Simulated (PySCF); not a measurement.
**C2H8AlNSSi: NMR shifts and electronic excitations**

What NMR shifts and electronic excitations should C2H8AlNSSi (`[AlH3-][N+]#CCS[SiH3]`) show?

The runs use PySCF 2.14.0, with density-fitted response routines of our own; the level of theory stands in each step. All values are computed, except where a source is named. Atoms count from 0, in the outputs and in this text.

## 1. The molecule as given

14 atoms, charge 0, multiplicity 1; geometry from: GFN2-xTB, normal-mode sample at 300 K. It lies 0.43 eV above the xTB minimum.

Bonds of the start (Å): Al0–N1 2.00, N1–C2 1.17, C2–C3 1.43, C3–S4 1.77, S4–Si5 2.07, Al0–H6 1.60, Al0–H7 1.53, Al0–H8 1.61, C3–H9 1.10, C3–H10 1.11, Si5–H11 1.42, Si5–H12 1.47, Si5–H13 1.43.

## 2. Shielding tensors: PBE0/pcSseg-1

Job settings and geometry (Å):

```
{"job": {"kind": "nmr", "xc": "PBE0", "basis": "pcSseg-1"}, "charge": 0, "multiplicity": 1}
Al     2.185687     1.318719    -0.093168
N      1.756636    -0.581604     0.353325
C      0.740865    -1.125051     0.177915
C     -0.464640    -1.892295     0.082276
S     -1.769728    -1.111443     0.981468
Si    -1.979691     0.700774    -0.000229
H      3.753695     1.547465    -0.305759
H      1.442673     1.161367    -1.420007
H      1.245266     1.991116     1.029904
H     -0.189830    -2.891526     0.457308
H     -0.729302    -1.942428    -0.994577
H     -0.813359     1.477840     0.243713
H     -1.987837     0.224894    -1.396096
H     -3.267814     1.218411     0.352068
```

Level: GIAO PBE0/pcSseg-1 NMR shielding, non-relativistic, gas phase.

Started as:

```
OMP_NUM_THREADS=1 python probes_run.py task.json out
```

This one command runs all jobs of the session in turn.

Standard output:

```text
coarse grid: 13072 points
cycle   1  E = -1065.1535850326  dE =  5.234e-01  |g| = 4.416e-01  |ddm| = 3.414e+00
cycle   2  E = -1064.9821808752  dE =  1.714e-01  |g| = 1.018e+00  |ddm| = 1.097e+00
cycle   3  E = -1065.2091225804  dE = -2.269e-01  |g| = 8.833e-02  |ddm| = 6.258e-01
cycle   4  E = -1065.2108049287  dE = -1.682e-03  |g| = 4.096e-02  |ddm| = 1.485e-01
cycle   5  E = -1065.2112028232  dE = -3.979e-04  |g| = 6.296e-03  |ddm| = 4.955e-02
cycle   6  E = -1065.2112118913  dE = -9.068e-06  |g| = 1.687e-03  |ddm| = 8.672e-03
final grid: 111952 points
cycle   7  E = -1065.2463548158  dE = -2.176e-05  |g| = 4.528e-03  |ddm| = 2.909e-02
cycle   8  E = -1065.2463541389  dE =  6.769e-07  |g| = 4.728e-03  |ddm| = 9.226e-03
cycle   9  E = -1065.2463591932  dE = -5.054e-06  |g| = 9.992e-04  |ddm| = 5.219e-03
cycle  10  E = -1065.2463593815  dE = -1.883e-07  |g| = 3.727e-04  |ddm| = 7.441e-04
cycle  11  E = -1065.2463594124  dE = -3.097e-08  |g| = 5.925e-05  |ddm| = 3.702e-04
cycle  12  E = -1065.2463594133  dE = -8.893e-10  |g| = 2.110e-05  |ddm| = 9.278e-05
converged SCF energy = -1065.2463594133

GIAO shielding tensors (ppm)
atom      isotropic    diamagn.    paramagn.     s11        s22        s33       span
  0 Al     431.350     796.141    -364.790    410.507    423.086    460.458     49.951
  1 N       10.854     336.966    -326.112   -131.097   -119.729    283.389    414.486
  2 C       44.824     269.210    -224.386    -84.138    -61.745    280.356    364.494
  3 C      168.181     252.271     -84.090    159.267    166.011    179.266     19.999
  4 S      693.274    1057.176    -363.902    538.509    590.589    950.725    412.216
  5 Si     406.467     880.830    -474.363    378.330    396.200    444.872     66.543
  6 H       27.358      29.075      -1.717     24.562     25.444     32.067      7.505
  7 H       27.652      32.182      -4.530     24.618     28.540     29.799      5.181
  8 H       26.716      29.842      -3.126     23.827     27.355     28.967      5.140
  9 H       27.952      26.779       1.173     22.142     25.911     35.803     13.661
 10 H       27.971      29.040      -1.069     22.666     26.450     34.798     12.132
 11 H       25.863      30.837      -4.974     20.823     24.258     32.507     11.683
 12 H       26.925      30.026      -3.100     23.852     25.030     31.895      8.043
 13 H       27.285      29.235      -1.950     23.527     24.889     33.439      9.912
```

Wall time 18 s (1 thread of Arm Neoverse V1, shared host); peak memory 0.75 GiB.

Shifts follow as δ = σ(reference) − σ, with reference shieldings (ppm) from runs at the same level and on the same kind of geometry: 1H TMS 31.72, 13C TMS 186.9, 29Si TMS 349.2, 15N NH3 267.7, 33S CS2 504, 27Al AlH4- 490.0. The references are single molecules in the gas phase, so shifts against H2O, NH3 or PH3 are not on the usual liquid scales. Shifts against hydride references such as AlH4− lie on their own scale. Each atom is listed at this fixed geometry, with no averaging over motion; a spectrum would average atoms that exchange fast.

```
atoms                                         environment  σ (ppm)  δ (ppm)
   C2                               nitrilium-type carbon     44.8    142.1
   C3                 sp3 CH2 bonded to S, α to a nitrile    168.2     18.7
  H11                   hydrogen on a silicon bonded to S    25.86     5.85
   H8                hydrogen on an aluminium bonded to N    26.72     5.00
  H12                   hydrogen on a silicon bonded to S    26.93     4.79
  H13                   hydrogen on a silicon bonded to S    27.29     4.43
   H6                hydrogen on an aluminium bonded to N    27.36     4.36
   H7                hydrogen on an aluminium bonded to N    27.65     4.06
   H9  hydrogen on an sp3 CH2 bonded to S, α to a nitrile    27.95     3.77
  H10  hydrogen on an sp3 CH2 bonded to S, α to a nitrile    27.97     3.75
  Al0                          aluminium bonded to N, 3 H    431.4     58.6
   N1                    donor nitrogen of a Lewis adduct     10.9    256.9
   S4                              sulfur bonded to C, Si      693     -190
  Si5                            silicon bonded to S, 3 H    406.5    -57.3
```

The run also stored atomic charges by several schemes (e):

```
atoms  Mulliken    IAO  Hirshfeld  ESP fit
  Al0      0.65   0.43       0.29     0.71
   N1     -0.44  -0.19      -0.09    -0.30
   C2      0.34   0.27       0.19     0.40
   C3     -0.29  -0.38      -0.03    -0.35
   S4     -0.20  -0.12      -0.05    -0.22
  Si5      0.46   0.57       0.31     0.37
```

Mayer bond orders: Al0–N1 0.35, N1–C2 2.61, C2–C3 1.01, C3–S4 1.00, S4–Si5 0.89.

## 3. Excited states and response: B3LYP/def2-SVPD

The job, as its differences from that of step 2:

```diff
@@ -1,2 +1,2 @@
-{"job": {"kind": "nmr", "xc": "PBE0", "basis": "pcSseg-1"}, "charge": 0, "multiplicity": 1}
+{"job": {"kind": "uv", "xc": "B3LYP", "basis": "def2-SVPD", "nstates": 5, "ntriplets": 2}, "charge": 0, "multiplicity": 1}
 Al     2.185687     1.318719    -0.093168
```

Method: TDDFT B3LYP/def2-SVPD, vertical, gas phase, core orbitals frozen in the response.

Standard output:

```text
coarse grid: 13072 points
cycle   1  E = -1065.3348906086  dE =  4.750e-01  |g| = 4.621e-01  |ddm| = 4.669e+00
cycle   2  E = -1065.1114310589  dE =  2.235e-01  |g| = 1.121e+00  |ddm| = 1.729e+00
cycle   3  E = -1065.3953339002  dE = -2.839e-01  |g| = 1.021e-01  |ddm| = 1.087e+00
cycle   4  E = -1065.3979068838  dE = -2.573e-03  |g| = 4.358e-02  |ddm| = 2.227e-01
cycle   5  E = -1065.3984384614  dE = -5.316e-04  |g| = 7.576e-03  |ddm| = 8.330e-02
cycle   6  E = -1065.3984563482  dE = -1.789e-05  |g| = 1.664e-03  |ddm| = 1.668e-02
cycle   7  E = -1065.3984571136  dE = -7.655e-07  |g| = 5.488e-04  |ddm| = 3.710e-03
final grid: 111952 points
cycle   8  E = -1065.5260369525  dE = -2.636e-05  |g| = 3.171e-03  |ddm| = 8.095e-02
cycle   9  E = -1065.5260359450  dE =  1.007e-06  |g| = 3.796e-03  |ddm| = 1.128e-02
cycle  10  E = -1065.5260395239  dE = -3.579e-06  |g| = 3.687e-04  |ddm| = 5.991e-03
cycle  11  E = -1065.5260395661  dE = -4.212e-08  |g| = 1.212e-04  |ddm| = 1.014e-03
cycle  12  E = -1065.5260395675  dE = -1.475e-09  |g| = 1.114e-04  |ddm| = 2.430e-04
cycle  13  E = -1065.5260395703  dE = -2.730e-09  |g| = 1.395e-05  |ddm| = 1.134e-04
cycle  14  E = -1065.5260395703  dE = -6.071e-11  |g| = 3.536e-06  |ddm| = 3.026e-05
converged SCF energy = -1065.5260395703

Static polarisability (au): isotropic 107.317, principal 88.582 104.461 128.908

Singlet excitations
state   eV       nm        f      main configurations
  1   4.1205    300.9   0.00287   H->L 0.96
  2   4.3730    283.5   0.00236   H->L+1 0.56, H-1->L 0.37
  3   4.4485    278.7   0.01236   H-1->L 0.51, H->L+1 0.42
  4   4.6246    268.1   0.01755   H-1->L+1 0.86
  5   4.9106    252.5   0.00707   H-2->L 0.95

Triplet excitations (Tamm-Dancoff, eV): 3.9951 4.1876
```

Wall time 22 s (1 thread of Arm Neoverse V1, shared host); peak memory 0.84 GiB.

Frontier orbitals and where they lie:

| orbital | eV | atoms |
| --- | --- | --- |
| HOMO−3 | -9.22 | S4 44 %, Si5 13 %, Al0 9 % |
| HOMO−2 | -7.76 | S4 61 %, Si5 9 %, C3 9 % |
| HOMO−1 | -7.15 | Al0 32 %, H8 30 %, H6 19 % |
| HOMO | -6.95 | Al0 36 %, H7 35 %, H6 15 % |
| LUMO | -1.89 | C2 31 %, N1 30 %, S4 11 % |
| LUMO+1 | -1.70 | N1 28 %, C2 27 %, C3 12 % |
| LUMO+2 | -0.72 | S4 28 %, C3 14 %, C2 13 % |

With each of the 5 states as a Gaussian band of 0.4 eV half-width at 1/e, the curve within the window shown has maxima at 271 nm (ε 1,400) L/(mol cm). Beyond the last state computed it falls off for lack of states. The curve at chosen wavelengths:

nm, ε (L/mol/cm) and a bar:
```
      238        261 #####
      243        435 #########
      247        604 #############
      252        837 ##################
      256       1021 ######################
      261       1218 ##########################
      265       1330 #############################
      270       1397 ##############################
      274       1388 ##############################
      279       1307 ############################
      284       1169 #########################
      288       1033 ######################
      293        853 ##################
      297        714 ###############
      302        555 ############
      306        446 #########
      311        332 #######
      316        242 #####
      320        186 ####
      325        132 ###
      329         99 ##
      334         68 #
      338         50 #
      343         34 
      347         25 
      352         16
```

Further results of this job:

```csv
property,computed
dipole moment (D),5.83
polarisability (Å³),15.90
HOMO–LUMO gap (eV),5.06
−ε(HOMO) (eV),6.95
```

## 4. Outcome

| quantity | value |
| --- | --- |
| 13C shifts against TMS (PBE0/pcSseg-1) | 142.1, 18.7 ppm |
| 1H shifts against TMS (PBE0/pcSseg-1) | 5.85, 5.00, 4.79, 4.43, 4.36, 4.06, 3.77, 3.75 ppm |
| 27Al shifts against AlH4- (PBE0/pcSseg-1) | 58.6 ppm |
| 15N shifts against NH3 (PBE0/pcSseg-1) | 256.9 ppm |
| 33S shifts against CS2 (PBE0/pcSseg-1) | -190 ppm |
| 29Si shifts against TMS (PBE0/pcSseg-1) | -57.3 ppm |
| lowest singlet (B3LYP/def2-SVPD) | 4.12 eV (301 nm), f = 0.003 |
| brightest single state of those computed | state 4, 4.62 eV, f = 0.018 |
| lowest triplet | 4.00 eV |

What this shows: Shifts at one fixed geometry are not the observed spectrum, which averages over the motion. The first singlet state (HOMO→LUMO 0.96) lies at 4.12 eV and is weak; of the 5 states computed, the strongest absorption comes from state 4 at 4.62 eV. The lowest triplet lies 0.13 eV below the lowest singlet (triplets in Tamm-Dancoff, singlets in full TDDFT).
